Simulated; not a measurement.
# interstitial Si in Si: molecular dynamics

Aim: see whether the interstitial stays in its void or moves on. The start is relaxed first. Runs: 130 steps of 2 fs under a Langevin thermostat at 1500 K; 180 steps of 3 fs under a Nosé-Hoover thermostat at 2100 K. The host cell (diamond) has 16 atoms; the extra atom is the last.

All numbers below are computed with an electronic-structure code (DFT PBE+D3(BJ), plane waves, PAW, scalar-relativistic, no spin polarisation).

## Step 1: The system as given

The cell holds 17 atoms (Si17): a = 7.679 Å, b = 7.679 Å, c = 7.679 Å, α = 60.00°, β = 60.00°, γ = 60.00°.

Structure file:

```xyz
17
Lattice="0.0000 5.4300 5.4300 5.4300 0.0000 5.4300 5.4300 5.4300 0.0000" Properties=species:S:1:pos:R:3 pbc="T T T"
Si    0.0000    0.0000    0.0000
Si    1.3575    1.3575    1.3575
Si    2.7150    2.7150    0.0000
Si    4.0725    4.0725    1.3575
Si    2.7150    0.0000    2.7150
Si    4.0725    1.3575    4.0725
Si    5.4300    2.7150    2.7150
Si    6.7875    4.0725    4.0725
Si    0.0000    2.7150    2.7150
Si    1.3575    4.0725    4.0725
Si    2.7150    5.4300    2.7150
Si    4.0725    6.7875    4.0725
Si    2.7150    2.7150    5.4300
Si    4.0725    4.0725    6.7875
Si    5.4300    5.4300    5.4300
Si    6.7875    6.7875    6.7875
Si    5.4028    5.4211    2.7555
```

## Step 2: Relaxing the start

File input.yaml:

```yaml
crystal:
  lattice:
    - [0.0, 5.43, 5.43]
    - [5.43, 0.0, 5.43]
    - [5.43, 5.43, 0.0]
  atoms:
    - { symbol: Si, position: [0.0, 0.0, 0.0] }
    - { symbol: Si, position: [0.125, 0.125, 0.125] }
    - { symbol: Si, position: [0.0, 0.0, 0.5] }
    - { symbol: Si, position: [0.125, 0.125, 0.625] }
    - { symbol: Si, position: [0.0, 0.5, 0.0] }
    - { symbol: Si, position: [0.125, 0.625, 0.125] }
    - { symbol: Si, position: [0.0, 0.5, 0.5] }
    - { symbol: Si, position: [0.125, 0.625, 0.625] }
    - { symbol: Si, position: [0.5, 0.0, 0.0] }
    - { symbol: Si, position: [0.625, 0.125, 0.125] }
    - { symbol: Si, position: [0.5, 0.0, 0.5] }
    - { symbol: Si, position: [0.625, 0.125, 0.625] }
    - { symbol: Si, position: [0.5, 0.5, 0.0] }
    - { symbol: Si, position: [0.625, 0.625, 0.125] }
    - { symbol: Si, position: [0.5, 0.5, 0.5] }
    - { symbol: Si, position: [0.625, 0.625, 0.625] }
    - { symbol: Si, position: [0.2554135, 0.2520382, 0.7429474] }
basis:
  ecutwfc: 420.0
kpoints:
  mp_grid: { grid: [2, 2, 2] }
hamiltonian:
  xc: pbe
  dispersion: d3bj
scf:
  occupations: { method: fermi_dirac, width: 0.02 }
  lower_state_search: "off"
relax:
  f_tol: 0.08
  max_steps: 25
  adjacent_minimum: "off"
```

On the command line:

```
dft run input.yaml --threads 1 --pin off --max-ram 3072MiB --backend cpu --events-out ev --progress --plain --runs-dir out
```

The log of the run:

```text
Warning: RAYON_NUM_THREADS=1 ignored (pool sized by the plan → 1); use --threads N
Engine: dft, x86_64-unknown-linux-gnu
Pseudopotentials: kind: paw
Pseudopotential: Si, paw, valence charge 4, recommended cutoff 420 eV (normal), Si.paw
Functional definition: PBE
  parameter kappa = 0.804
  parameter beta = 0.06672455060314922
  exchange = pbe_x(kappa = kappa, mu = beta*pi^2/3)
  correlation = pbe_c(beta = beta)
Crystal: 17 atoms, lattice volume = 320.206 Å³
Basis set: ecut = 420 eV, 6231 PW (Γ), exchange–correlation on 108×108×108 points (8 copies of the dense FFT grid, shifted against one another)
Bands: 51, of which v1, the nominal top of the filled ones, is band 34 counted from 1 (33 counted from 0)
Symmetry: 1 space group operations
Space group: P1 (ITA 1), of the structure as read, at distance tolerance 6.8e-5 Å
k-points: 8
Non-local potential: Si, projectors of the file, l = 0: 2, l = 1: 2, l = 2: 2
PAW form: soft (Blöchl's): semilocal exchange-correlation on the pseudo side does not see the compensation charge
PAW one-centre angular grid: Si, 110 points (default); XC on 64 Gauss nodes
Initial density: superposition of atomic densities (neutral atoms: chi_scale 0, normalization atom), corrected by the library's trained network
Initial wavefunctions: pseudopotential atomic-orbital guess
Functional: x = pbe(κ = 0.804, μ = 0.2195149727645171), c = pbe(β = 0.06672455060314922)
SCF iter   1: F=—  HF=-10810.053153 eV  |F-HF|=—  |Δ(HF+E_count)|=         —  Δρ=2.41e-3  dr2=2.66e-2  ethr=1.77e-3  ⟨swp⟩=7.8  Hψ=2175  notcnv=0  defer=25
preconditioner: auto → Resta (q_TF=auto, 2.107 Å⁻¹)  ε∞=5.6  [insulator: Δε(μ)=0.162 eV  Ē_g=8.007 eV  σ=0.020 eV  W_gap=0.66  n_scr=58 (ndim 8)  ℏωp=17.1 eV  f_vac=0.000  D(μ)=8.34/eV (n_scr^D=58)  ε∞_Penn≈5.6]
SCF iter   2: F=—  HF=-10810.051728 eV  |F-HF|=—  |Δ(HF+E_count)|=   1.42e-3  Δρ=1.40e-3  dr2=8.40e-3  ethr=3.91e-5  ⟨swp⟩=2.2  Hψ=573  notcnv=0  defer=80
SCF iter   3: F=—  HF=-10810.051802 eV  |F-HF|=—  |Δ(HF+E_count)|=   7.36e-5  Δρ=3.67e-4  dr2=1.55e-3  ethr=1.23e-5  ⟨swp⟩=2.5  Hψ=558  notcnv=0  defer=80
SCF iter   4: F=—  HF=-10810.051740 eV  |F-HF|=—  |Δ(HF+E_count)|=   6.19e-5  Δρ=1.39e-4  dr2=1.20e-4  ethr=2.28e-6  ⟨swp⟩=2.0  Hψ=467  notcnv=0  defer=80
iter 5 did not close the SCF: its close was put off for the readings that it lacked (scf_convergence_deferred on its scf_iter line)
SCF iter   5: F=-10810.051812 eV  HF=-10810.051807 eV  |F-HF|=5.10e-6  |Δ(HF+E_count)|=   6.69e-5  Δρ=3.67e-5  dr2=6.92e-6  ethr=1.77e-7  ⟨swp⟩=2.1  Hψ=515  notcnv=0  defer=80
SCF iter   6: F=-10810.051814 eV  HF=-10810.051814 eV  |F-HF|=1.90e-7  |Δ(HF+E_count)|=   7.17e-6  Δρ=8.94e-6  dr2=6.47e-7  ethr=1.02e-8  ⟨swp⟩=2.0  Hψ=1136  notcnv=0
SCF 1 converged in 6 iterations: F = -10810.051814 eV  dr2 = 6.47e-7
relax step   1: F+E_penalty+E_count = -10810.05181399 eV  Δ(F+E_penalty+E_count) = +0.000e0 eV  max|allowed force component| = 6.683e-1 eV/Å  Δτ_max = 0.0000 Å  (6 SCF iters, dr2 threshold 1.00e-4 eV, accepted)
Initial density: handed on by an earlier stage of this run
Initial wavefunctions: those handed on with the density
iter 1 solved again at ethr=6.77e-5 eV; its pass at ethr=3.10e-3 eV (dr2=4.60e-2 eV) is discarded
SCF iter   1: F=—  HF=-10810.177039 eV  |F-HF|=—  |Δ(HF+E_count)|=         —  Δρ=2.11e-3  dr2=4.97e-2  ethr=6.77e-5  ⟨swp⟩=2.0  Hψ=1179  notcnv=0  defer=81
preconditioner: auto → Resta (q_TF=auto, 2.107 Å⁻¹)  ε∞=5.6  [insulator: Δε(μ)=0.229 eV  Ē_g=7.993 eV  σ=0.020 eV  W_gap=0.67  n_scr=58 (ndim 8)  ℏωp=17.1 eV  f_vac=0.000  D(μ)=8.44/eV (n_scr^D=58)  ε∞_Penn≈5.6]
SCF iter   2: F=—  HF=-10810.167889 eV  |F-HF|=—  |Δ(HF+E_count)|=   9.15e-3  Δρ=8.32e-4  dr2=2.67e-3  ethr=6.77e-5  ⟨swp⟩=3.0  Hψ=577  notcnv=0  defer=81
SCF iter   3: F=—  HF=-10810.167538 eV  |F-HF|=—  |Δ(HF+E_count)|=   3.51e-4  Δρ=3.17e-4  dr2=2.59e-4  ethr=3.93e-6  ⟨swp⟩=2.1  Hψ=503  notcnv=0  defer=81
SCF iter   4: F=-10810.167547 eV  HF=-10810.167546 eV  |F-HF|=8.15e-7  |Δ(HF+E_count)|=   8.69e-6  Δρ=3.50e-5  dr2=5.52e-6  ethr=4.11e-8  ⟨swp⟩=3.0  Hψ=1419  notcnv=0
SCF 2 converged in 4 iterations: F = -10810.167547 eV  dr2 = 5.52e-6
relax step   2: F+E_penalty+E_count = -10810.16754731 eV  Δ(F+E_penalty+E_count) = -1.157e-1 eV  max|allowed force component| = 2.240e-1 eV/Å  Δτ_max = 0.0324 Å  (4 SCF iters, dr2 threshold 2.79e-5 eV, accepted)
SCF iter   1: F=—  HF=-10810.185975 eV  |F-HF|=—  |Δ(HF+E_count)|=         —  Δρ=1.31e-3  dr2=1.81e-2  ethr=2.53e-4  ⟨swp⟩=3.8  Hψ=941  notcnv=0  defer=75
preconditioner: auto → Resta (q_TF=auto, 2.107 Å⁻¹)  ε∞=5.6  [insulator: Δε(μ)=0.247 eV  Ē_g=7.991 eV  σ=0.020 eV  W_gap=0.68  n_scr=58 (ndim 8)  ℏωp=17.1 eV  f_vac=0.000  D(μ)=8.60/eV (n_scr^D=58)  ε∞_Penn≈5.6]
SCF iter   2: F=—  HF=-10810.182569 eV  |F-HF|=—  |Δ(HF+E_count)|=   3.41e-3  Δρ=5.10e-4  dr2=9.18e-4  ethr=2.67e-5  ⟨swp⟩=2.9  Hψ=598  notcnv=0  defer=75
SCF iter   3: F=—  HF=-10810.182429 eV  |F-HF|=—  |Δ(HF+E_count)|=   1.40e-4  Δρ=1.92e-4  dr2=8.10e-5  ethr=1.35e-6  ⟨swp⟩=2.0  Hψ=482  notcnv=0  defer=75
SCF iter   4: F=—  HF=-10810.182395 eV  |F-HF|=—  |Δ(HF+E_count)|=   3.33e-5  Δρ=2.05e-5  dr2=1.38e-6  ethr=1.19e-7  ⟨swp⟩=2.5  Hψ=591  notcnv=0  defer=75
SCF iter   5: F=—  HF=-10810.182396 eV  |F-HF|=—  |Δ(HF+E_count)|=   4.23e-7  Δρ=4.18e-6  dr2=1.04e-7  ethr=1.47e-10  ⟨swp⟩=5.0  Hψ=1370  notcnv=0
SCF iter   6: F=-10810.182396 eV  HF=-10810.182396 eV  |F-HF|=4.67e-9  |Δ(HF+E_count)|=   5.28e-8  Δρ=1.36e-6  dr2=9.89e-9  ethr=1.47e-10  ⟨swp⟩=4.0  Hψ=1221  notcnv=0
SCF 3 converged in 6 iterations: F = -10810.182396 eV  dr2 = 9.89e-9
relax step   3: F+E_penalty+E_count = -10810.18239579 eV  Δ(F+E_penalty+E_count) = -1.485e-2 eV  max|allowed force component| = 2.293e-2 eV/Å  Δτ_max = 0.0299 Å  (6 SCF iters, accepted)
SCF converged after 6 iterations
Free energy (F): -10810.182396 eV
Harris-Foulkes:  -10810.182396 eV  (|F-HF|=4.67e-9)
Internal energy: -10810.172281 eV  (E = F + TS)
E sigma→0 (E₀):  -10810.177338 eV
Entropy (-TS):   -0.010115 eV (-0.595 meV/atom)
Fermi energy:    7.337162 eV
--- Per-component energies (eV) ---
  E_band       = 114.378523
  E_kinetic    = 701.321991
  E_local      = -455.970554  (includes V_loc(G=0)·N_el)
  E_nonlocal   = 442.925507
  E_hartree    = 135.453232
  E_xc         = -944.568885
  E_vxc        = -803.041162  (∫ρ·V_xc dr)
  E_paw        = -8717.037098  (= ΣΔE_a)
  E_vpaw       = -41.763839  (= ΣTr[D̂ρ^β])
  E_aug_tail   = 0.000103  (compensation charges beyond the density's cutoff)
  E_ewald      = -1966.651925
  E_disp       = -5.644653  (pairwise vdW)
  E_smearing   = -0.010115  (= −TS)
  E_closure    = -0.000000  (closes the sum)
  Σ components = -10810.182396   (vs F -10810.182396, Δ=0.00e0)
--- Forces (eV/Å), atoms counted from 1 ---
  atom   1  Si     0.00050373     0.00141532     0.02293025
  atom   2  Si     0.00945404     0.01058136    -0.00888325
  atom   3  Si    -0.00200402    -0.00054602     0.00297069
  atom   4  Si    -0.00289600    -0.00143090    -0.00015037
  atom   5  Si    -0.01924191     0.00256087    -0.00084400
  atom   6  Si    -0.01662021     0.01940338     0.01484903
  atom   7  Si    -0.00300437     0.01266490     0.00139024
  atom   8  Si    -0.00165781     0.00109969     0.00124686
  atom   9  Si     0.00344057    -0.01591786    -0.00262006
  atom  10  Si     0.01833902    -0.01721491     0.01365144
  atom  11  Si     0.01305762    -0.00404696    -0.00052356
  atom  12  Si     0.00247430    -0.00301242    -0.00162497
  atom  13  Si    -0.00088836    -0.00016712     0.00140073
  atom  14  Si    -0.01461400    -0.01640148    -0.01706961
  atom  15  Si     0.00013142    -0.00284954    -0.01440458
  atom  16  Si     0.01499648     0.01482020    -0.01455907
  atom  17  Si    -0.00147451    -0.00095850     0.00224668
  max |Σ_I F_I| component: 6.45e-6 eV/Å
--- Relaxed structure (3 steps of the walk, 3 accepted, 0 SCFs on fresh bases) ---
  F+E_penalty+E_count = -10810.18239579 eV   max|allowed force component| = 2.293e-2 eV/Å
  atoms:
    - { symbol: Si, position: [-0.0029329976047266586, -0.003025120375128925, 0.0026912925287253045] }
    - { symbol: Si, position: [0.12335641515124621, 0.12321911173619801, 0.13027066222717715] }
    - { symbol: Si, position: [0.0007490394610594099, 0.0003484102478891095, 0.4988860969054369] }
    - { symbol: Si, position: [0.12310998452048183, 0.12288506458414816, 0.6225529178274982] }
    - { symbol: Si, position: [-0.0028980955869315483, 0.5033648846990486, 0.0025754351621978255] }
    - { symbol: Si, position: [0.12610894023378294, 0.6247181474564133, 0.1245073094609096] }
    - { symbol: Si, position: [-0.002930383715375129, 0.5031424783444767, 0.4968586763776046] }
    - { symbol: Si, position: [0.12309849293843311, 0.6317993062345414, 0.6224159966091813] }
    - { symbol: Si, position: [0.5035488856649915, -0.0029800066832766925, 0.0024626079624312514] }
    - { symbol: Si, position: [0.6248207115887687, 0.12609302527620503, 0.12443481010193658] }
    - { symbol: Si, position: [0.5034176697354943, -0.003105552536785794, 0.49677872857176203] }
    - { symbol: Si, position: [0.6322195864481797, 0.12284088069825305, 0.6222868683010883] }
    - { symbol: Si, position: [0.4999939405484411, 0.4999722597540754, 6.046185427965867e-5] }
    - { symbol: Si, position: [0.6248284968843734, 0.6247113711190684, 0.12436193650841465] }
    - { symbol: Si, position: [0.5034266766714499, 0.5031317066003664, 0.49668927256037454] }
    - { symbol: Si, position: [0.6247629550241419, 0.6245844001624173, 0.6262023728407372] }
    - { symbol: Si, position: [0.25073318203619044, 0.25033783268209076, 0.7489119542002456] }
```

Run time: 11 s. Hardware: 1 thread of Intel Xeon Platinum 8488C (Sapphire Rapids), shared host; peak memory 0.58 GiB.

The steps of the relaxation:

```tsv
step	energy from step 1 (eV/cell)	largest force component (eV/Å)
1	0.0000	0.6683
2	-0.1157	0.2240
3	-0.1306	0.0229
```

Step 1 is the start.

Largest move: Si12, 0.05 Å.

## Step 3: Run 1

130 steps of 2 fs under a Langevin thermostat at 1500 K, from the relaxed start.

File input.yaml:

```yaml
crystal:
  lattice:
    - [0.0, 5.43, 5.43]
    - [5.43, 0.0, 5.43]
    - [5.43, 5.43, 0.0]
  atoms:
    - { symbol: Si, position: [-0.002933, -0.00302512, 0.00269129] }
    - { symbol: Si, position: [0.12335642, 0.12321911, 0.13027066] }
    - { symbol: Si, position: [0.00074904, 0.00034841, 0.4988861] }
    - { symbol: Si, position: [0.12310998, 0.12288506, 0.62255292] }
    - { symbol: Si, position: [-0.0028981, 0.50336488, 0.00257544] }
    - { symbol: Si, position: [0.12610894, 0.62471815, 0.12450731] }
    - { symbol: Si, position: [-0.00293038, 0.50314248, 0.49685868] }
    - { symbol: Si, position: [0.12309849, 0.63179931, 0.622416] }
    - { symbol: Si, position: [0.50354889, -0.00298001, 0.00246261] }
    - { symbol: Si, position: [0.62482071, 0.12609303, 0.12443481] }
    - { symbol: Si, position: [0.50341767, -0.00310555, 0.49677873] }
    - { symbol: Si, position: [0.63221959, 0.12284088, 0.62228687] }
    - { symbol: Si, position: [0.49999394, 0.49997226, 6.046e-05] }
    - { symbol: Si, position: [0.6248285, 0.62471137, 0.12436194] }
    - { symbol: Si, position: [0.50342668, 0.50313171, 0.49668927] }
    - { symbol: Si, position: [0.62476296, 0.6245844, 0.62620237] }
    - { symbol: Si, position: [0.25073318, 0.25033783, 0.74891195] }
basis:
  ecutwfc: 420.0
kpoints:
  mp_grid: { grid: [2, 2, 2] }
hamiltonian:
  xc: pbe
  dispersion: d3bj
scf:
  occupations: { method: fermi_dirac, width: 0.02 }
  lower_state_search: "off"
md:
  timestep: 2
  n_steps: 130
  ensemble: nvt_langevin
  temperature: 1500.0
  initial_velocities: maxwell_boltzmann
  seed: 336108
  friction: 0.01
```

On the command line:

```
dft run input.yaml --threads 1 --pin off --max-ram 3072MiB --backend cpu --events-out ev --progress --plain --runs-dir out
```

The log of the run, cut to the lines that bear on the results:

```text
Warning: md: disabling space-group detection — thermal motion breaks the input geometry's symmetry, so no spatial operation reduces the k-mesh or symmetrises the density; time reversal is kept, so that k and −k are solved as one point where they differ and the mesh holds both, and exact [...]
Warning: RAYON_NUM_THREADS=1 ignored (pool sized by the plan → 1); use --threads N
[...]
[... 3 set-up lines as earlier in the session ...]
[...]
Crystal: 17 atoms, lattice volume = 320.206 Å³
Basis set: ecut = 420 eV, 6231 PW (Γ), exchange–correlation on 108×108×108 points (8 copies of the dense FFT grid, shifted against one another)
Bands: 51, of which v1, the nominal top of the filled ones, is band 34 counted from 1 (33 counted from 0)
[... 1 set-up line as earlier in the session ...]
k-points: 8
[...]
SCF iter   1: F=—  HF=-10810.183427 eV  |F-HF|=—  |Δ(HF+E_count)|=         —  Δρ=2.38e-3  dr2=2.69e-2  ethr=1.77e-3  ⟨swp⟩=8.8  Hψ=2309  notcnv=0  defer=15
[...]
md step     0: t =     0.00 fs  T =  1411.8 K  F+E_penalty+E_count = -10810.18239579 eV  E_kin = 3.102240 eV  (7 SCF iters)
[...]
md step     4: t =     8.00 fs  T =   926.3 K  F+E_penalty+E_count = -10809.57769444 eV  E_kin = 2.035530 eV  (7 SCF iters)
[...]
md step     8: t =    16.00 fs  T =   501.5 K  F+E_penalty+E_count = -10808.81729410 eV  E_kin = 1.101937 eV  (5 SCF iters)
[...]
md step    12: t =    24.00 fs  T =   492.0 K  F+E_penalty+E_count = -10808.73500826 eV  E_kin = 1.081047 eV  (5 SCF iters)
[...]
md step    16: t =    32.00 fs  T =   884.6 K  F+E_penalty+E_count = -10809.09645413 eV  E_kin = 1.943879 eV  (6 SCF iters)
md step    17: t =    34.00 fs  T =  1079.0 K  F+E_penalty+E_count = -10809.14338710 eV  E_kin = 2.371117 eV  (5 SCF iters)
```

## Step 4: The output, continued: dynamics from the start

Output, continued, cut to the lines that bear on the results:

```text
md step    18: t =    36.00 fs  T =  1227.1 K  F+E_penalty+E_count = -10809.13889020 eV  E_kin = 2.696384 eV  (6 SCF iters)
[...]
md step    30: t =    60.00 fs  T =   749.8 K  F+E_penalty+E_count = -10808.33146718 eV  E_kin = 1.647677 eV  (7 SCF iters)
[...]
md step    42: t =    84.00 fs  T =  1099.0 K  F+E_penalty+E_count = -10807.86820559 eV  E_kin = 2.414976 eV  (5 SCF iters)
[...]
md step    54: t =   108.00 fs  T =  1160.9 K  F+E_penalty+E_count = -10807.30895104 eV  E_kin = 2.551023 eV  (5 SCF iters)
[...]
md step    6
[...]
md step   130: t =   260.00 fs  T =  1694.5 K  F+E_penalty+E_count = -10807.13050139 eV  E_kin = 3.723443 eV  (7 SCF iters)
NSCF: frozen V_eff on 8 k-points
[...]
SCF converged after 7 iterations
Free energy (F): -10807.130501 eV
[...]
E sigma→0 (E₀):  -10807.126194 eV
Entropy (-TS):   -0.008616 eV (-0.507 meV/atom)
Fermi energy:    7.067562 eV
[...]
--- Forces (eV/Å), atoms counted from 1 ---
  atom   1  Si    -0.31331712    -0.65655260     0.94896841
  atom   2  Si    -0.39543913    -1.36101546     0.64989189
  atom   3  Si     0.00543647     0.84892081    -0.63023707
  atom   4  Si     0.67421210     1.85565047    -0.10384040
  atom   5  Si     0.04151226    -0.68150061    -0.45038368
  atom   6  Si     1.40013083    -1.56735274    -1.62161762
  atom   7  Si     0.56179685     0.57900369     0.05011715
  atom   8  Si    -0.23329460     0.34470850     0.32291623
[...]
--- Band table (eV; the first three rows and the last of 8) ---
[...]
--- MD trajectory: 130 steps, t = 0.0 → 260.0 fs ---
  final state: T = 1694.5 K   F+E_penalty+E_count = -10807.13050139 eV   E_kin = 3.723443 eV
```

Run time: 8.3 min. Hardware: 1 thread of Intel Xeon Platinum 8488C (Sapphire Rapids), shared host; peak memory 0.7 GiB.

## Step 5: What the atoms did

The trajectory, every 6 steps (energies from step 0); msd is the mean square displacement from the start, the centre of mass held:

```tsv
time (fs)	T (K)	potential energy change (meV/atom)	msd Si (Å²)
0.0	1412	0.0	0.000
12.0	666	62.4	0.012
24.0	492	85.1	0.026
36.0	1227	61.4	0.041
48.0	1041	100.0	0.068
60.0	750	108.9	0.092
72.0	832	136.5	0.108
84.0	1099	136.1	0.114
96.0	1042	144.8	0.113
108.0	1161	169.0	0.116
120.0	1164	176.0	0.107
132.0	1380	137.3	0.081
144.0	1530	99.0	0.057
156.0	1174	123.8	0.050
168.0	1282	128.2	0.053
180.0	1509	116.8	0.066
192.0	1267	158.1	0.088
204.0	1359	163.3	0.113
216.0	1340	210.1	0.144
228.0	1245	227.3	0.174
240.0	1552	184.1	0.197
252.0	1460	221.1	0.241
260.0	1694	179.5	0.268
```

time (fs), T (K) and a bar:
```
      0.0       1412 ########################
     12.0        666 ######
     22.0        388 
     34.0       1079 ################
     46.0       1084 ################
     56.0        672 #######
     68.0        742 ########
     80.0        882 ###########
     90.0       1021 ###############
    102.0       1081 ################
    114.0        961 #############
    124.0       1450 ########################
    136.0       1305 #####################
    146.0       1572 ###########################
    158.0       1103 ################
    170.0       1365 ######################
    180.0       1509 ##########################
    192.0       1267 ####################
    204.0       1359 ######################
    214.0       1434 ########################
    226.0       1124 #################
    238.0       1449 ########################
    248.0       1621 ############################
    260.0       1694 ##############################
```

Pair distribution over the second half of the run:

```tsv
r (Å)	g Si–Si
0.68	0.00
0.84	0.00
1.00	0.00
1.16	0.00
1.32	0.00
1.48	0.00
1.64	0.00
1.80	0.00
1.96	0.01
2.12	0.72
2.28	3.20
2.44	2.79
2.60	0.90
2.76	0.33
2.92	0.22
3.08	0.17
```

First peaks of g(r) (not always the tallest), and, where a minimum follows, the mean number of second-named atoms round a first-named one up to the next minimum:

```tsv
pair	peak (Å)	height	minimum (Å)	neighbours
Si–Si	2.36	3.5	-	-
```

[end of part 1 of 2]
